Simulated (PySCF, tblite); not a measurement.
# C2H9NSeSi: geometry, infrared bands and NMR shifts

What infrared bands and NMR shifts should C2H9NSeSi (`CC[Se][SiH2]N`) show?

Computed with tblite 0.8.0 and PySCF 2.14.0, with density-fitted response routines of our own, on a single molecule in the gas phase. Atoms are numbered from 0 throughout.

### 1 The starting structure

14 atoms, charge 0, multiplicity 1; geometry from: force field or distance geometry start.

Bonds of the start (Å): C0–C1 1.52, C1–Se2 1.96, Se2–Si3 2.29, Si3–N4 1.73, C0–H5 1.12, C0–H6 1.09, C0–H7 1.13, C1–H8 1.12, C1–H9 1.08, Si3–H10 1.48, Si3–H11 1.46, N4–H12 1.01, N4–H13 1.02.

### 2 Relaxing the molecule with GFN2-xTB

The job: settings as JSON, then the geometry in Å.

```
{"job": {"kind": "relax", "xc": "GFN2-xTB", "basis": "xTB"}, "charge": 0, "multiplicity": 1}
C     -2.374900    -0.512100     0.341500
C     -1.616200     0.196800    -0.771200
Se     0.065400    -0.727800    -1.182800
Si     1.698500     0.416600    -0.063400
N      3.275600    -0.280900    -0.228800
H     -2.873600    -1.437500    -0.040300
H     -1.780200    -0.691100     1.238900
H     -3.195700     0.210600     0.615800
H     -1.352000     1.201500    -0.357200
H     -2.214300     0.350800    -1.662800
H      1.283700     0.368200     1.353200
H      1.587300     1.804300    -0.493900
H      3.387600    -1.170300    -0.698300
H      4.108000     0.270400    -0.022800
```

Started as:

```console
> OMP_NUM_THREADS=1 python probes_run.py task.json out
```

One launch serves the whole session: the jobs run in the order shown.

**Question.** This job is followed by: GFN2-xTB harmonic vibrations, gas phase; GIAO PBE0/pcSseg-1 NMR shielding, non-relativistic, gas phase. What will the session give for the following? strongest single infrared mode (GFN2-xTB); zero-point energy (GFN2-xTB); 13C shifts against TMS (PBE0/pcSseg-1); 1H shifts against TMS (PBE0/pcSseg-1, means over atoms taken as alike); 77Se shifts against Me2Se (PBE0/pcSseg-1); 29Si shifts against TMS (PBE0/pcSseg-1); 15N shifts against NH3 (PBE0/pcSseg-1).

**Answer**, as computed:

| quantity | value |
| --- | --- |
| strongest single infrared mode (GFN2-xTB) | 818 cm⁻¹, 351 km/mol |
| zero-point energy (GFN2-xTB) | 66.9 kcal/mol |
| 13C shifts against TMS (PBE0/pcSseg-1) | 26.9, 23.3 ppm |
| 1H shifts against TMS (PBE0/pcSseg-1, means over atoms taken as alike) | 5.68, 2.55, 1.36, 0.30 ppm |
| 77Se shifts against Me2Se (PBE0/pcSseg-1) | -180 ppm |
| 29Si shifts against TMS (PBE0/pcSseg-1) | -16.6 ppm |
| 15N shifts against NH3 (PBE0/pcSseg-1) | 5.4 ppm |

**Reading.** Relaxing lowered the energy by 0.334 eV in 161 steps; the close pair that moved most is C0–H7, from 1.127 to 1.089 Å. All 36 modes are real, so the xTB geometry is a minimum. The strongest single mode, at 818 cm⁻¹, is carried by H13, H12, N4. GFN2-xTB is a fitted tight-binding method: band positions and strengths are rough. Its intensities can rank the bands wrongly. At PBE0/pcSseg-1: Shielding is most anisotropic at Se2 (span 1034 ppm, paramagnetic term -1064 ppm). Spin-orbit coupling is left out, which matters for shieldings and couplings at and beside the heavy atoms.

Wall times with 14 atoms in the input: PBE0/pcSseg-1 NMR shielding in PySCF, 39 s, on one thread of Arm Neoverse N1. The hosts were shared with other jobs, which can slow a run.
